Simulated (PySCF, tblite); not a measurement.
# C₅H₁₀AlAs: geometry, infrared bands and NMR shifts

Wanted: the infrared bands and NMR shifts of C₅H₁₀AlAs (`CC#C[CH2][Al]([CH3])[AsH2]`), by calculation.

Computed with tblite 0.8.0 and PySCF 2.14.0, with density-fitted response routines of our own, on a single molecule in the gas phase. Atoms count from 0, in the outputs and in this text.

**1. The molecule as given**

17 atoms, charge 0, multiplicity 1; geometry from: force field or distance geometry start.

Bonds of the start (Å): C0–C1 1.47, C1–C2 1.20, C2–C3 1.46, C3–Al4 1.98, Al4–C5 2.00, Al4–As6 2.45, C0–H7 1.11, C0–H8 1.11, C0–H9 1.11, C3–H10 1.12, C3–H11 1.12, C5–H12 1.12, C5–H13 1.11, C5–H14 1.11, As6–H15 1.56, As6–H16 1.57.

**2. Optimising the geometry with GFN2-xTB**

Job settings and geometry (Å):

```
{"job": {"kind": "relax", "xc": "GFN2-xTB", "basis": "xTB"}, "charge": 0, "multiplicity": 1}
C      3.312000     0.951400    -0.612900
C      2.178100     0.293700     0.042800
C      1.266900    -0.260900     0.602600
C      0.132500    -0.909900     1.254700
Al    -1.573300    -0.306000     0.448200
C     -2.805100    -1.621100    -0.409600
As    -2.122100     2.078700     0.425200
H      4.127000     1.126300     0.123500
H      3.678400     0.313200    -1.439800
H      2.961400     1.928600    -1.014200
H      0.223200    -2.018600     1.145500
H      0.132100    -0.659500     2.343100
H     -3.135800    -2.357000     0.362500
H     -2.263900    -2.146100    -1.229300
H     -3.686600    -1.081100    -0.815800
H     -0.690400     2.455200    -0.052100
H     -1.741400     2.225000     1.941800
```

Started as:

```console
$ OMP_NUM_THREADS=1 python probes_run.py task.json out
```

The driver reads the jobs from task.json and runs them one after another.

What it wrote:

```text
step      E/eV     max force
  0    -520.56318    0.780
  1    -520.62736    0.539
  2    -520.69041    1.656
  3    -520.68020    2.706
  4    -520.71952    0.402
  5    -520.72836    0.310
  6    -520.74077    0.476
  7    -520.74528    0.301
  8    -520.74865    0.134
  9    -520.75067    0.170
 10    -520.75221    0.145
 11    -520.75319    0.097
 12    -520.75419    0.092
 13    -520.75563    0.186
 14    -520.75763    0.218
 15    -520.75971    0.151
 16    -520.76116    0.084
 17    -520.76193    0.073
 18    -520.76243    0.083
 19    -520.76284    0.084
 20    -520.76320    0.075
 21    -520.76355    0.067
 22    -520.76394    0.088
 23    -520.76437    0.072
 24    -520.76485    0.066
 25    -520.76538    0.070
 26    -520.76588    0.081
 27    -520.76626    0.072
 28    -520.76654    0.039
 29    -520.76681    0.049
 30    -520.76724    0.095
 31    -520.76778    0.118
 32    -520.76822    0.084
 33    -520.76848    0.039
 34    -520.76870    0.044
 35    -520.76904    0.093
 36    -520.76956    0.131
 37    -520.77011    0.112
 38    -520.77048    0.050
 39    -520.77068    0.039
 40    -520.77083    0.055
 41    -520.77098    0.052
 42    -520.77108    0.027
 43    -520.77116    0.021
 44    -520.77123    0.030
 45    -520.77131    0.034
 46    -520.77143    0.032
 47    -520.77157    0.037
 48    -520.77173    0.034
 49    -520.77189    0.048
 50    -520.77201    0.039
 51    -520.77209    0.025
 52    -520.77217    0.031
 53    -520.77227    0.044
 54    -520.77239    0.043
 55    -520.77250    0.028
 56    -520.77258    0.023
 57    -520.77266    0.041
 58    -520.77277    0.056
 59    -520.77288    0.045
 60    -520.77294    0.017
 61    -520.77298    0.014
 62    -520.77301    0.028
 63    -520.77306    0.038
 64    -520.77313    0.035
 65    -520.77321    0.026
 66    -520.77328    0.022
 67    -520.77338    0.041
 68    -520.77354    0.065
 69    -520.77382    0.077
 70    -520.77420    0.070
 71    -520.77458    0.053
 72    -520.77484    0.034
 73    -520.77498    0.033
 74    -520.77507    0.026
 75    -520.77515    0.025
 76    -520.77520    0.020
 77    -520.77525    0.026
 78    -520.77530    0.025
 79    -520.77536    0.030
 80    -520.77547    0.036
 81    -520.77561    0.050
 82    -520.77574    0.047
 83    -520.77582    0.025
 84    -520.77585    0.014
 85    -520.77587    0.016
 86    -520.77590    0.025
 87    -520.77593    0.021
 88    -520.77595    0.014
 89    -520.77597    0.011
 90    -520.77599    0.023
 91    -520.77602    0.029
 92    -520.77606    0.026
 93    -520.77610    0.015
 94    -520.77612    0.014
 95    -520.77615    0.023
 96    -520.77618    0.024
 97    -520.77621    0.015
 98    -520.77625    0.012
 99    -520.77627    0.015
100    -520.77629    0.020
101    -520.77632    0.018
102    -520.77638    0.020
103    -520.77648    0.031
104    -520.77663    0.036
105    -520.77682    0.030
106    -520.77696    0.030
107    -520.77703    0.028
108    -520.77707    0.050
109    -520.77712    0.020
110    -520.77720    0.049
111    -520.77730    0.063
112    -520.77745    0.060
113    -520.77770    0.045
114    -520.77807    0.059
115    -520.77866    0.111
116    -520.77931    0.116
117    -520.78020    0.201
118    -520.78070    0.097
119    -520.78120    0.062
120    -520.78158    0.043
121    -520.78179    0.049
122    -520.78196    0.041
123    -520.78220    0.043
124    -520.78246    0.051
125    -520.78280    0.056
126    -520.78319    0.070
127    -520.78369    0.081
128    -520.78414    0.066
129    -520.78467    0.108
130    -520.78528    0.083
131    -520.78568    0.044
132    -520.78584    0.044
133    -520.78598    0.038
134    -520.78611    0.028
135    -520.78625    0.028
136    -520.78645    0.035
137    -520.78671    0.039
138    -520.78699    0.044
139    -520.78725    0.044
140    -520.78751    0.037
141    -520.78782    0.041
142    -520.78827    0.053
143    -520.78893    0.055
144    -520.78961    0.126
145    -520.79008    0.148
146    -520.79083    0.144
147    -520.79164    0.107
148    -520.79257    0.061
149    -520.79344    0.056
150    -520.79409    0.097
151    -520.79488    0.119
152    -520.79560    0.142
153    -520.79636    0.084
154    -520.79721    0.101
155    -520.79630    0.157
156    -520.79793    0.194
157    -520.79730    0.436
158    -520.79877    0.037
159    -520.79906    0.040
160    -520.79935    0.080
161    -520.79972    0.036
162    -520.79984    0.031
163    -520.79997    0.040
164    -520.80009    0.038
165    -520.80022    0.021
166    -520.80030    0.016
167    -520.80036    0.018
168    -520.80042    0.015
169    -520.80048    0.022
170    -520.80054    0.021
171    -520.80067    0.023
172    -520.80076    0.026
173    -520.80085    0.020
174    -520.80091    0.025
175    -520.80098    0.023
176    -520.80106    0.020
177    -520.80116    0.019
178    -520.80127    0.024
179    -520.80141    0.028
180    -520.80152    0.036
181    -520.80169    0.021
182    -520.80182    0.025
183    -520.80206    0.033
184    -520.80224    0.037
185    -520.80250    0.051
186    -520.80292    0.037
187    -520.80371    0.127
188    -520.80450    0.259
189    -520.80248    0.275
190    -520.80618    0.105
191    -520.80723    0.215
192    -520.80640    0.362
193    -520.81005    0.230
194    -520.81187    0.251
195    -520.81468    0.222
196    -520.81719    0.238
197    -520.81976    0.185
198    -520.82309    0.250
199    -520.82597    0.102
200    -520.82773    0.085
201    -520.82993    0.295
202    -520.83176    0.144
203    -520.83346    0.126
204    -520.83601    0.249
205    -520.83729    0.210
206    -520.83904    0.146
207    -520.84033    0.091
208    -520.84140    0.188
209    -520.84249    0.130
210    -520.84358    0.076
211    -520.84432    0.076
212    -520.84489    0.108
213    -520.84560    0.065
214    -520.84612    0.054
215    -520.84648    0.059
216    -520.84676    0.043
217    -520.84708    0.056
218    -520.84740    0.053
219    -520.84800    0.068
220    -520.84846    0.070
221    -520.84914    0.077
222    -520.84982    0.085
223    -520.85046    0.059
224    -520.85090    0.047
225    -520.85125    0.041
226    -520.85159    0.048
227    -520.85195    0.066
228    -520.85231    0.076
229    -520.85264    0.086
230    -520.85291    0.067
231    -520.85312    0.060
232    -520.85329    0.036
233    -520.85343    0.022
234    -520.85353    0.018
235    -520.85362    0.015
236    -520.85368    0.020
237    -520.85372    0.017
238    -520.85375    0.023
239    -520.85381    0.026
240    -520.85392    0.035
241    -520.85408    0.040
242    -520.85424    0.036
243    -520.85437    0.025
244    -520.85447    0.020
245    -520.85455    0.017
246    -520.85463    0.019
247    -520.85472    0.021
248    -520.85483    0.026
249    -520.85496    0.028
250    -520.85513    0.021
251    -520.85529    0.031
252    -520.85542    0.030
253    -520.85549    0.037
254    -520.85554    0.013
255    -520.85558    0.009
```

Step by step: (not every step is listed) (the energy doesn't fall at every step)

```csv
step,energy from step 0 (eV),largest force (eV/Å)
0,0.0000,0.7803
1,-0.0642,0.5390
2,-0.1272,1.6557
3,-0.1170,2.7064
4,-0.1563,0.4017
5,-0.1652,0.3104
6,-0.1776,0.4759
7,-0.1821,0.3007
8,-0.1855,0.1341
32,-0.2050,0.0841
56,-0.2094,0.0232
80,-0.2123,0.0356
104,-0.2134,0.0363
128,-0.2210,0.0656
152,-0.2324,0.1424
176,-0.2379,0.0199
200,-0.2645,0.0850
224,-0.2877,0.0472
248,-0.2917,0.0262
250,-0.2920,0.0213
251,-0.2921,0.0313
252,-0.2922,0.0298
253,-0.2923,0.0373
254,-0.2924,0.0134
255,-0.2924,0.0089
```

Close pairs (by a distance rule), those that changed most:

| bond | before (Å) | after (Å) | change (Å) |
| --- | --- | --- | --- |
| As6–H16 | 1.570 | 1.518 | -0.053 |
| C3–Al4 | 1.981 | 2.030 | +0.049 |
| As6–H15 | 1.555 | 1.514 | -0.042 |
| Al4–As6 | 2.447 | 2.418 | -0.029 |
| C0–H7 | 1.112 | 1.091 | -0.022 |
| C0–H9 | 1.113 | 1.092 | -0.021 |
| C3–H10 | 1.118 | 1.098 | -0.020 |
| C5–H12 | 1.117 | 1.097 | -0.020 |

The next job starts from the end point, and lists it.

**3. Vibrational analysis with GFN2-xTB**

Job settings and geometry (Å):

```
{"job": {"kind": "ir", "xc": "GFN2-xTB", "basis": "xTB"}, "charge": 0, "multiplicity": 1}
C      3.208116     1.334889    -0.236664
C      2.178141     0.355499     0.057830
C      1.410566    -0.529891     0.337921
C      0.362316    -1.484378     0.625973
Al    -1.287505    -0.415704     0.120069
C     -3.057078    -1.326177     0.272518
As    -0.886500     1.886503    -0.500064
H      3.841048     1.493951     0.637178
H      3.829537     0.989344    -1.063294
H      2.748821     2.285716    -0.515321
H      0.518109    -2.395466     0.033799
H      0.414033    -1.778982     1.682531
H     -3.369706    -1.474915     1.313445
H     -3.051917    -2.323250    -0.183690
H     -3.864610    -0.763242    -0.212637
H     -0.635077     2.053411     0.983359
H     -2.365290     2.104719    -0.236793
```

What it wrote:

```text
mode    cm-1     km/mol
  1     -33.3      0.04
  2      24.5      0.10
  3      47.4      0.05
  4      59.2      0.02
  5      99.0      2.54
  6     108.6      3.75
  7     126.3      1.29
  8     149.4      0.63
  9     206.1     10.42
 10     212.1      2.94
 11     293.3      0.14
 12     300.7     13.54
 13     317.6     13.06
 14     422.9     15.42
 15     440.6     10.36
 16     479.6     14.10
 17     514.7     16.25
 18     551.6     50.01
 19     597.5    178.66
 20     648.7    140.27
 21     772.5      6.92
 22     992.5    152.26
 23    1014.4      8.75
 24    1023.5      7.42
 25    1068.2      1.95
 26    1070.0     34.76
 27    1194.2     72.10
 28    1307.7      3.01
 29    1390.7      2.46
 30    1418.5      2.94
 31    1454.0      1.23
 32    1459.9      0.52
 33    1460.7      2.60
 34    1462.2      2.42
 35    1792.7    767.50
 36    1817.5    508.29
 37    2359.1      4.69
 38    2867.6     24.06
 39    2886.4     34.42
 40    2901.4     57.86
 41    2906.9     38.28
 42    2918.9     19.88
 43    2966.7     32.53
 44    2990.4     28.77
 45    2997.5     41.71
```

The strongest bands and the atoms that carry them (share of the mass-weighted mode):

```
cm⁻¹  km/mol                                   atoms
 552    50.0  H15 20 %, H12 17 %, Al4 12 %, H13 11 %
 598   178.7              Al4 37 %, C3 24 %, C5 14 %
 649   140.3                       Al4 44 %, C5 32 %
 992   152.3                      H16 49 %, H15 49 %
1194    72.1      C2 28 %, C1 26 %, C3 18 %, C0 14 %
1793   767.5                                H16 93 %
1818   508.3                                H15 93 %
2901    57.9                      H14 74 %, H12 16 %
```

**4. NMR shieldings: PBE0/pcSseg-1**

Settings changed since step 3:

```diff
@@ -1,2 +1,2 @@
-{"job": {"kind": "ir", "xc": "GFN2-xTB", "basis": "xTB"}, "charge": 0, "multiplicity": 1}
+{"job": {"kind": "nmr", "xc": "PBE0", "basis": "pcSseg-1"}, "charge": 0, "multiplicity": 1}
 C      3.208116     1.334889    -0.236664
```

Method: GIAO PBE0/pcSseg-1 NMR shielding, non-relativistic, gas phase.

What it wrote:

```text
coarse grid: 64304 points
cycle   1  E = -2673.8313793769  dE = -3.337e-01  |g| = 8.229e-01  |ddm| = 4.062e+00
cycle   2  E = -2673.8314735458  dE = -9.417e-05  |g| = 6.649e-01  |ddm| = 1.312e+00
cycle   3  E = -2673.9129770662  dE = -8.150e-02  |g| = 1.110e-01  |ddm| = 7.715e-01
cycle   4  E = -2673.9158275582  dE = -2.850e-03  |g| = 3.948e-02  |ddm| = 1.473e-01
cycle   5  E = -2673.9161944457  dE = -3.669e-04  |g| = 1.851e-02  |ddm| = 5.132e-02
cycle   6  E = -2673.9162744286  dE = -7.998e-05  |g| = 4.305e-03  |ddm| = 1.686e-02
cycle   7  E = -2673.9162793396  dE = -4.911e-06  |g| = 8.185e-04  |ddm| = 5.818e-03
final grid: 134728 points
cycle   8  E = -2673.9162959735  dE =  5.725e-08  |g| = 1.010e-03  |ddm| = 3.272e-03
cycle   9  E = -2673.9162955577  dE =  4.158e-07  |g| = 1.623e-03  |ddm| = 3.071e-03
cycle  10  E = -2673.9162962038  dE = -6.462e-07  |g| = 3.619e-04  |ddm| = 1.729e-03
cycle  11  E = -2673.9162962365  dE = -3.263e-08  |g| = 2.173e-05  |ddm| = 3.725e-04
cycle  12  E = -2673.9162962366  dE = -1.287e-10  |g| = 5.357e-06  |ddm| = 3.069e-05
converged SCF energy = -2673.9162962366

GIAO shielding tensors (ppm)
atom      isotropic    diamagn.    paramagn.     s11        s22        s33       span
  0 C      181.329     250.820     -69.491    173.565    174.580    195.843     22.279
  1 C      104.490     267.534    -163.043     20.188     33.102    260.181    239.993
  2 C       97.117     265.714    -168.597      2.916     23.114    265.321    262.405
  3 C      179.002     259.530     -80.528    173.469    176.746    186.791     13.322
  4 Al     226.233     798.107    -571.873    119.726    256.153    302.821    183.095
  5 C      185.054     251.579     -66.524    172.854    185.642    196.666     23.812
  6 As    2025.801    2880.803    -855.002   1879.838   2082.444   2115.121    235.282
  7 H       29.738      26.982       2.755     24.559     27.512     37.141     12.582
  8 H       29.736      27.475       2.261     24.570     27.527     37.113     12.543
  9 H       29.753      31.122      -1.368     23.443     30.522     35.294     11.851
 10 H       30.097      31.541      -1.444     24.629     28.709     36.954     12.325
 11 H       30.156      31.453      -1.297     24.910     28.612     36.947     12.037
 12 H       31.479      29.471       2.008     27.795     28.398     38.243     10.447
 13 H       31.448      29.726       1.722     27.187     28.807     38.349     11.162
 14 H       31.201      29.437       1.764     26.492     29.762     37.349     10.857
 15 H       30.528      31.790      -1.262     23.037     26.200     42.346     19.309
 16 H       30.409      30.293       0.115     23.494     24.311     43.421     19.927
```

Wall time 81 s (1 thread of Arm Neoverse N1, shared host); peak memory 0.93 GiB.

Shifts follow as δ = σ(reference) − σ, with reference shieldings (ppm) from runs at the same level and on the same kind of geometry: ¹H TMS 31.72, ¹³C TMS 186.9, ²⁷Al AlH4- 490.0, ⁷⁵As AsH3 1989. The references are single molecules in the gas phase. Shifts against hydride references such as AlH4− lie on their own scale. Atoms listed in one row are averaged.

```
        atoms                                     environment  σ (ppm)  δ (ppm)
           C2                                   alkyne carbon     97.1     89.8
           C1                                   alkyne carbon    104.5     82.4
           C3                propargylic sp3 CH2 bonded to Al    179.0      7.9
           C0                       propargylic methyl carbon    181.3      5.6
           C5                      methyl carbon bonded to Al    185.1      1.9
   H7, H8, H9         hydrogen on a propargylic methyl carbon    29.74     1.97
     H10, H11  hydrogen on a propargylic sp3 CH2 bonded to Al    30.13     1.59
     H15, H16             hydrogen on an arsenic bonded to Al    30.47     1.25
H12, H13, H14        hydrogen on a methyl carbon bonded to Al    31.38     0.34
          Al4                     aluminium bonded to 2 C, As    226.2    263.7
          As6                       arsenic bonded to Al, 2 H     2026      -37
```

The run also stored atomic charges by several schemes (e):

```
atoms  Mulliken    IAO  Hirshfeld  ESP fit
   C0     -0.19  -0.43      -0.10    -0.45
   C1     -0.28  -0.10      -0.07    -0.03
   C2     -0.10  -0.08      -0.08    -0.09
   C3     -0.57  -0.62      -0.20    -0.61
  Al4      1.00   0.89       0.51     0.90
   C5     -0.71  -0.79      -0.28    -0.91
  As6     -0.43  -0.14      -0.04    -0.26
```

Mayer bond orders: C0–C1 1.21, C1–C2 2.57, C2–C3 1.13, C3–Al4 0.77, Al4–C5 0.88, Al4–As6 0.92.

The fields below are evaluated on a grid from the run's orbitals.

Frontier orbitals at PBE0/pcSseg-1, with the share of their density that lies nearest to each atom:

```
orbital  energy (eV)                    lies on
   HOMO        -6.43  C1 34 %; C2 23 %; C3 14 %
   LUMO        -1.09          Al4 58 %; H15 9 %
```

ELF in a plane through or near 9 of the atoms.

Ten even steps from ' ' (0.00) to '@' (1.00):
```
                                                        
                                                        
                        ..::....----..                  
                    ..==****==++@@@@@@..                
                    ==##%%**++%%@@@@@@==                
            ..      ==##**::----@@@@@@                  
        ..##@@@@==  ..++----++..++==..    ::--          
        ::%%@@@@%%    ..==----####==....==@@@@**        
        ..++@@@@++..::    --%%==..  ==****@@@@**        
        --++::..%%**####..  ::..%%**--%%..++**::        
        ==##--==@@..++%%++::--..##==++%%--==++::        
        ..--==++**::##--==##%%@@--..++******==..        
              ..++%%%%::##%%::####::....==++--..        
                --++****++**++##--      ..::..          
                ..::::....++@@%%--                      
                          ::**++..                      
                                                        
                                                        
                                                        
                                                        
```
The map spans 13.4 Å across and 10.9 Å up, centred on the molecule. Atoms in the plane (x, y in Å): C0 (-3.5, 0.1), C1 (-2.2, -0.5), C2 (-1.1, -1.0), C3 (0.2, -1.6), Al4 (1.3, 0.1), C5 (3.3, -0.1), As6 (0.1, 2.2), H9 (-3.4, 1.2), H16 (1.4, 2.9).

On the surface of density 0.002 e/bohr³ the electrostatic potential runs from -1.03 V near C2 to 2.44 V near Al4.

**5. Results**

```
                                                              quantity                          value
                             strongest single infrared mode (GFN2-xTB)          1793 cm⁻¹, 768 km/mol
                                          zero-point energy (GFN2-xTB)                  74.5 kcal/mol
                                ¹³C shifts against TMS (PBE0/pcSseg-1)  89.8, 82.4, 7.9, 5.6, 1.9 ppm
¹H shifts against TMS (PBE0/pcSseg-1, means over atoms taken as alike)     1.97, 1.59, 1.25, 0.34 ppm
                             ²⁷Al shifts against AlH4- (PBE0/pcSseg-1)                      263.7 ppm
                              ⁷⁵As shifts against AsH3 (PBE0/pcSseg-1)                        -37 ppm
                                 surface potential, least and greatest             -1.03 V and 2.44 V
```

**Reading.** Over 255 steps the energy fell by 0.292 eV; of the close pairs, As6–H16 changed most, 1.570 to 1.518 Å. The lowest mode is imaginary (33i cm⁻¹), so the xTB geometry is not a minimum. The strongest single mode, at 1793 cm⁻¹, moves mainly H16. GFN2-xTB is a fitted tight-binding method: band positions and strengths are rough. Its intensities can rank the bands wrongly. At PBE0/pcSseg-1: The widest tensor belongs to C2: span 262 ppm, with a paramagnetic part of -169 ppm. At PBE0/pcSseg-1, counted by nearest atom on the grid, the HOMO lies on C1 34 %; C2 23 %, the LUMO on Al4 58 %; H15 9 %. Spin-orbit coupling is left out, which matters for shieldings and couplings at and beside the heavy atoms.
